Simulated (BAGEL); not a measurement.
# C3H3BF+ (SMILES Bc1c[c+]1F): levels of theory compared

Aim: a comparison of 4 runs (HF/6-31G*, B3LYP/6-31G*, PBE0/6-31G*, RI-MP2/6-31G*) of C3H3BF+. 

The results are computed with BAGEL 1.2.2.

4 further runs of the same task are left out: 4 that didn't finish.

### 1 The system as given

C3H3BF+: 8 atoms, total charge +1, spin state singlet. SMILES: `Bc1c[c+]1F`. Geometry: relaxed at GFN2-xTB.

Bond lengths: B1–C2 1.482 Å, C2–C3 1.419 Å, C2–C4 1.416 Å, C3–C4 1.346 Å, C4–F5 1.262 Å, B1–H6 1.166 Å, B1–H7 1.166 Å, C3–H8 1.071 Å. Some angles: B1–C2–C3 153.2°, B1–C2–C4 150.1°, C3–C2–C4 56.7°, C2–C3–C4 61.5°, C2–C4–C3 61.7°, C2–C4–F5 146.0°, C3–C4–F5 152.3°, C2–B1–H6 120.0°, C2–B1–H7 120.3°, C2–C3–H8 146.4°.

### 2 A single-point energy at HF/6-31G(d) (density fitting with qzvpp-jkfit, spherical functions) (run 1)

The input, job.json:

```json
{ "bagel" : [

{
  "title" : "molecule",
  "basis" : "6-31gs.json",
  "df_basis" : "qzvpp-jkfit",
  "angstrom" : true,
  "geometry" : [
    { "atom" : "B", "xyz" : [       0.004250,       1.482660,       0.413830 ] },
    { "atom" : "C", "xyz" : [      -0.011210,       0.044930,       0.054350 ] },
    { "atom" : "C", "xyz" : [      -0.185550,      -1.331940,       0.348170 ] },
    { "atom" : "C", "xyz" : [       0.155610,      -0.981870,      -0.906170 ] },
    { "atom" : "F", "xyz" : [       0.437240,      -1.256610,      -2.105050 ] },
    { "atom" : "H", "xyz" : [       0.989310,       1.979300,       0.791070 ] },
    { "atom" : "H", "xyz" : [      -0.963150,       2.124930,       0.309800 ] },
    { "atom" : "H", "xyz" : [      -0.426500,      -2.061420,       1.093990 ] }
  ]
},

{
  "title" : "hf",
  "charge" : 1
},

{
  "title" : "print",
  "file" : "orbitals.molden",
  "orbitals" : true
}

]}
```

The basis set 6-31G* is read from a file made from the Basis Set Exchange's data (not shown).

Command:

```sh
$ BAGEL_NUM_THREADS=1 BAGEL job.json > job.out
```

What it wrote:

```text
* using 1 threads per process

  ===============================================================
  ===============================================================

  *** Geometry ***

  { "atom" : "B", "xyz" : [      0.008031,      2.801821,      0.782025 ] },
  { "atom" : "C", "xyz" : [     -0.021184,      0.084905,      0.102707 ] },
  { "atom" : "C", "xyz" : [     -0.350639,     -2.517002,      0.657946 ] },
  { "atom" : "C", "xyz" : [      0.294060,     -1.855465,     -1.712413 ] },
  { "atom" : "F", "xyz" : [      0.826264,     -2.374649,     -3.977968 ] },
  { "atom" : "H", "xyz" : [      1.869525,      3.740335,      1.494906 ] },
  { "atom" : "H", "xyz" : [     -1.820090,      4.015536,      0.585437 ] },
  { "atom" : "H", "xyz" : [     -0.805968,     -3.895519,      2.067341 ] },

  Number of auxiliary basis functions:      431

  Since a DF basis is specified, we compute 2- and 3-index integrals:
    o Being stored without compression. Storage requirement is 0.020 GB

  Number of basis functions:       76
  Number of electrons      :       35

    * METHOD: MOLECULE                             0.18

  *** RHF ***

  === Nuclear Repulsion ===
   135.8441607919

      * DIIS with orbital gradients will be used.

  === RHF iteration (6-31gs.json) ===
      0       -238.96468749          0.01735150           0.05
      1       -239.06606233          0.00938938           0.04
      2       -239.09437055          0.00216990           0.05
      3       -239.09685195          0.00028351           0.05
      4       -239.09691218          0.00012856           0.04
      5       -239.09692069          0.00003688           0.04
      6       -239.09692192          0.00001152           0.04
      7       -239.09692202          0.00000384           0.04
      8       -239.09692203          0.00000111           0.04
      9       -239.09692204          0.00000039           0.04
     10       -239.09692204          0.00000019           0.05
     11       -239.09692204          0.00000006           0.05
     12       -239.09692204          0.00000003           0.04
     13       -239.09692204          0.00000001           0.04
    * SCF iteration converged.

    * Permanent dipole moment:
           (    0.298145,     0.059403,    -1.165868) a.u.

    * METHOD: HF                                   0.76

    * METHOD: PRINT                                0.01

  ===============================================================
```

Wall time 1.5 s (1 thread of Intel Xeon Platinum 8488C (Sapphire Rapids), shared host); peak memory 0.093 GiB.

### 3 A single-point energy at B3LYP/6-31G(d) (density fitting with qzvpp-jkfit, spherical functions) (run 2)

The input, job.json:

```json
{ "bagel" : [

{
  "title" : "molecule",
  "basis" : "6-31gs.json",
  "df_basis" : "qzvpp-jkfit",
  "angstrom" : true,
  "geometry" : [
    { "atom" : "B", "xyz" : [    0.004250,    1.482660,    0.413830 ] },
    { "atom" : "C", "xyz" : [   -0.011210,    0.044930,    0.054350 ] },
    { "atom" : "C", "xyz" : [   -0.185550,   -1.331940,    0.348170 ] },
    { "atom" : "C", "xyz" : [    0.155610,   -0.981870,   -0.906170 ] },
    { "atom" : "F", "xyz" : [    0.437240,   -1.256610,   -2.105050 ] },
    { "atom" : "H", "xyz" : [    0.989310,    1.979300,    0.791070 ] },
    { "atom" : "H", "xyz" : [   -0.963150,    2.124930,    0.309800 ] },
    { "atom" : "H", "xyz" : [   -0.426500,   -2.061420,    1.093990 ] }
  ]
},
{
  "title" : "ks",
  "xc_func" : "b3lyp",
  "charge" : 1
},
{
  "title" : "print",
  "file" : "orbitals.molden",
  "orbitals" : true
}

]}
```

The basis set 6-31G* is read from a file made from the Basis Set Exchange's data (not shown).

Command:

```sh
$ BAGEL_NUM_THREADS=1 BAGEL job.json > job.out
```

What it wrote:

```text
* using 1 threads per process

  ===============================================================
  ===============================================================

  *** Geometry ***

  { "atom" : "B", "xyz" : [      0.008031,      2.801821,      0.782025 ] },
  { "atom" : "C", "xyz" : [     -0.021184,      0.084905,      0.102707 ] },
  { "atom" : "C", "xyz" : [     -0.350639,     -2.517002,      0.657946 ] },
  { "atom" : "C", "xyz" : [      0.294060,     -1.855465,     -1.712413 ] },
  { "atom" : "F", "xyz" : [      0.826264,     -2.374649,     -3.977968 ] },
  { "atom" : "H", "xyz" : [      1.869525,      3.740335,      1.494906 ] },
  { "atom" : "H", "xyz" : [     -1.820090,      4.015536,      0.585437 ] },
  { "atom" : "H", "xyz" : [     -0.805968,     -3.895519,      2.067341 ] },

  Number of auxiliary basis functions:      431

  Since a DF basis is specified, we compute 2- and 3-index integrals:
    o Being stored without compression. Storage requirement is 0.020 GB

  Number of basis functions:       76
  Number of electrons      :       35

    * METHOD: MOLECULE                             0.25

  *** Kohn-Sham DFT ***

    * Removing 14446 points whose weight is below 1.00e-10
    * Grid points: 104802

  === Nuclear Repulsion ===
   135.8441607919

       - DIIS with orbital gradients will be used.

  === KS iteration (b3lyp / 6-31gs.json) ===
      0       -206.18923919          0.15507462           0.49
      1       -164.00864902          0.17519691           0.51
      2       -154.66486315          0.23387743           0.33
      3       -225.26366368          0.12801098           0.34
      4       -232.10832740          0.10047492           0.37
      5       -240.11813484          0.03011863           0.35
      6       -239.35860261          0.05679667           0.36
      7       -240.29024354          0.01548402           0.36
      8       -240.37809046          0.00718319           0.39
      9       -240.39112461          0.00580695           0.32
     10       -240.40019786          0.00221757           0.36
     11       -240.40195244          0.00023867           0.37
     12       -240.40196671          0.00014388           0.36
     13       -240.40197284          0.00002581           0.33
     14       -240.40197304          0.00000782           0.33
     15       -240.40197306          0.00000433           0.35
     16       -240.40197307          0.00000094           0.33
     17       -240.40197307          0.00000081           0.36
     18       -240.40197307          0.00000021           0.34
     19       -240.40197307          0.00000008           0.37
     20       -240.40197307          0.00000002           0.39
     21       -240.40197307          0.00000001           0.47
    * SCF iteration converged.

    * Permanent dipole moment:
           (    0.253323,    -0.007188,    -1.008418) a.u.

    * METHOD: KS                                   8.99

    * METHOD: PRINT                                0.01

  ===============================================================
```

Wall time 9.9 s (1 thread of Intel Xeon Platinum 8488C (Sapphire Rapids), shared host); peak memory 0.36 GiB.

Run 3 isn't shown in full; the table further down has it.

### 4 A single-point energy at RI-MP2/6-31G(d) (density fitting with qzvpp-jkfit, spherical functions) (run 4)

The input, mp2.json:

```json
{ "bagel" : [

{
  "title" : "molecule",
  "basis" : "6-31gs.json",
  "df_basis" : "qzvpp-jkfit",
  "angstrom" : true,
  "geometry" : [
    { "atom" : "B", "xyz" : [       0.004250,       1.482660,       0.413830 ] },
    { "atom" : "C", "xyz" : [      -0.011210,       0.044930,       0.054350 ] },
    { "atom" : "C", "xyz" : [      -0.185550,      -1.331940,       0.348170 ] },
    { "atom" : "C", "xyz" : [       0.155610,      -0.981870,      -0.906170 ] },
    { "atom" : "F", "xyz" : [       0.437240,      -1.256610,      -2.105050 ] },
    { "atom" : "H", "xyz" : [       0.989310,       1.979300,       0.791070 ] },
    { "atom" : "H", "xyz" : [      -0.963150,       2.124930,       0.309800 ] },
    { "atom" : "H", "xyz" : [      -0.426500,      -2.061420,       1.093990 ] }
  ]
},

{
  "title" : "hf",
  "charge" : 1
},

{
  "title" : "mp2",
  "charge" : 1,
  "ncore" : 5
}

]}
```

The basis set 6-31G* is read from a file made from the Basis Set Exchange's data (not shown).

Command:

```sh
$ BAGEL_NUM_THREADS=1 BAGEL mp2.json > mp2.out
```

What it wrote:

```text
* using 1 threads per process

  ===============================================================
  ===============================================================

  *** Geometry ***

  { "atom" : "B", "xyz" : [      0.008031,      2.801821,      0.782025 ] },
  { "atom" : "C", "xyz" : [     -0.021184,      0.084905,      0.102707 ] },
  { "atom" : "C", "xyz" : [     -0.350639,     -2.517002,      0.657946 ] },
  { "atom" : "C", "xyz" : [      0.294060,     -1.855465,     -1.712413 ] },
  { "atom" : "F", "xyz" : [      0.826264,     -2.374649,     -3.977968 ] },
  { "atom" : "H", "xyz" : [      1.869525,      3.740335,      1.494906 ] },
  { "atom" : "H", "xyz" : [     -1.820090,      4.015536,      0.585437 ] },
  { "atom" : "H", "xyz" : [     -0.805968,     -3.895519,      2.067341 ] },

  Number of auxiliary basis functions:      431

  Since a DF basis is specified, we compute 2- and 3-index integrals:
    o Being stored without compression. Storage requirement is 0.020 GB

  Number of basis functions:       76
  Number of electrons      :       35

    * METHOD: MOLECULE                             0.27

  *** RHF ***

  === Nuclear Repulsion ===
   135.8441607919

      * DIIS with orbital gradients will be used.

  === RHF iteration (6-31gs.json) ===
      0       -238.96468749          0.01735150           0.05
      1       -239.06606233          0.00938938           0.06
      2       -239.09437055          0.00216990           0.06
      3       -239.09685195          0.00028351           0.05
      4       -239.09691218          0.00012856           0.05
      5       -239.09692069          0.00003688           0.05
      6       -239.09692192          0.00001152           0.05
      7       -239.09692202          0.00000384           0.06
      8       -239.09692203          0.00000111           0.05
      9       -239.09692204          0.00000039           0.05
     10       -239.09692204          0.00000019           0.05
     11       -239.09692204          0.00000006           0.05
     12       -239.09692204          0.00000003           0.05
     13       -239.09692204          0.00000001           0.04
    * SCF iteration converged.

    * Permanent dipole moment:
           (    0.298145,     0.059403,    -1.165868) a.u.

    * METHOD: HF                                   0.91

  *** RHF ***

  === Nuclear Repulsion ===
   135.8441607919

      * DIIS with orbital gradients will be used.

  === RHF iteration (6-31gs.json) ===
      0       -239.09692204          0.00000001           0.04
    * SCF iteration converged.

    * Permanent dipole moment:
           (    0.298145,     0.059403,    -1.165869) a.u.

  === DF-MP2 calculation ===

    * freezing 5 orbitals
    * 3-index integral transformation done
    * assembly done

      MP2 correlation energy:   -0.5806457533      0.03

      MP2 total energy:       -239.6775677893

    * METHOD: MP2                                  0.13

  ===============================================================
```

Wall time 1.8 s (1 thread of Intel Xeon Platinum 8488C (Sapphire Rapids), shared host); peak memory 0.093 GiB.

### 5 The series

```csv
run,level,frozen core orbitals,energy (Eh),HOMO energy (eV),LUMO energy (eV),HOMO–LUMO gap (eV),wall time
1,"HF/6-31G* (density fitting with qzvpp-jkfit, spherical functions)",–,-239.096922,-18.71,-3.39,15.32,1.5 s
2,"B3LYP/6-31G* (density fitting with qzvpp-jkfit, spherical functions)",–,-240.401973,-15.25,-7.82,7.43,9.9 s
3,"PBE0/6-31G* (density fitting with qzvpp-jkfit, spherical functions)",–,-240.127433,-15.50,-7.63,7.87,10 s
4,"RI-MP2/6-31G* (density fitting with qzvpp-jkfit, spherical functions)",5,-239.677568,–,–,–,1.8 s
```

### 6 Results

```
                                          quantity          value
                               run 4: total energy  -239.67757 Eh
run 4: correlation energy (5 core orbitals frozen)     -580.6 mEh
```

In words: Over runs 1, 2, 3 the HOMO–LUMO gap runs from 7.43 eV (B3LYP/6-31G*) to 15.32 eV (HF/6-31G*). Exact exchange widens orbital gaps. Totals of different functionals can't be ranked against each other. All runs together took 23 s, the longest 10 s.
